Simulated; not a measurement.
# CdTeH: the cost of one run

Method: DFT PBE, scalar-relativistic, plane waves, PAW.

The COD entry's cell or inner coordinates are ideal or old and differ from later refinements, so a difference from it is no clean test against experiment.

12 further runs of the same task are left out: 12 set aside as unsound or not needed. Runs told in other sessions of the task aren't counted.

### 1 The structure to begin with

The structure is monoclinic, space group Cm (No. 8). The conventional cell has a = 8.105 Å, b = 4.679 Å, c = 22.581 Å, α = 90.00°, β = 90.00°, γ = 90.00°. Te (site symmetry m) is surrounded by 3 Cd at 2.87 Å. Around Cd (site symmetry m) lie 4 Te at 2.87 to 3.15 Å. Te (site symmetry m) is surrounded by 4 Cd at 2.74 to 3.15 Å. Cd (site symmetry m) has 2 H at 1.45 Å in its first shell of neighbours. Around H (site symmetry m) lie 1 H at 0.65 Å.

Structure file:

```cif
data_structure
_symmetry_space_group_name_H-M 'Cm'
_symmetry_Int_Tables_number 8
_cell_length_a 8.1051
_cell_length_b 4.6795
_cell_length_c 22.5807
_cell_angle_alpha 90.000
_cell_angle_beta 90.000
_cell_angle_gamma 90.000
_cell_volume 856.43
loop_
_atom_site_label
_atom_site_type_symbol
_atom_site_symmetry_multiplicity
_atom_site_Wyckoff_symbol
_atom_site_fract_x
_atom_site_fract_y
_atom_site_fract_z
_atom_site_occupancy
Te1 Te 2 a 0.00000 0.00000 0.17714 1
Cd1 Cd 2 a 0.83333 0.50000 0.21944 1
Te2 Te 2 a 0.83333 0.50000 0.35902 1
Cd2 Cd 2 a 0.16667 0.50000 0.38000 1
H1 H 2 a 0.12657 0.50000 0.44244 1
H2 H 2 a 0.20677 0.50000 0.44244 1
```

This is the geometry of the first run shown, built on a cell relaxed beforehand with the same method.

### 2 What is varied

Atoms count from 1 in the order of the input.

H2 lies flat over one site of a rigid substrate while its bond length and height are varied.

- distance H5-H6: 8 values from 0.650 to 2.650 Å
- height of the H2 axis above the plane of Cd4: 9 values from 0.45 to 3.60 Å

Nothing else is relaxed. Points are written as (first, second).

### 3 The run at (0.650 Å, 1.41 Å)

The cell repeats along c, and a dipole correction in the vacuum removes the field between the copies.

Input file input.yaml:

```yaml
crystal:
  lattice:
    - [4.6794578624, 0.0, 0.0]
    - [-2.3397289312, 4.0525293848, 0.0]
    - [0.0, 0.0, 22.5807281007]
  atoms:
    - { symbol: Te, position: [0.0, 0.0, 0.1771422065] }
    - { symbol: Cd, position: [0.3333333333, 0.6666666667, 0.2194433374] }
    - { symbol: Te, position: [0.3333333333, 0.6666666667, 0.3590151309] }
    - { symbol: Cd, position: [0.6666666667, 0.3333333333, 0.3800022773] }
    - { symbol: H, position: [0.6265682529, 0.3734317471, 0.4424449051] }
    - { symbol: H, position: [0.7067650804, 0.2932349196, 0.4424449051] }
basis:
  ecutwfc: 420
kpoints:
  mp_grid: { grid: [6, 6, 1] }
hamiltonian:
  xc: pbe
  pseudopotentials: { kind: paw, paw: { folder: soft_1 } }
scf:
  occupations: { method: gaussian, width: 0.05 }
output:
  forces: true
  eigenvalues: true
efield:
  axis: 3
  dipole_correction: true
  ramp_width: 0.04
```

Started as:

```bash
$ dft run input.yaml --threads 1 --pin off --max-ram 3072MiB --backend cpu --events-out ev --progress --plain --runs-dir out
```

What time and memory should one allow on 1 thread of Arm Neoverse V2, shared host?

About 24 s, with a peak of 0.57 GiB.
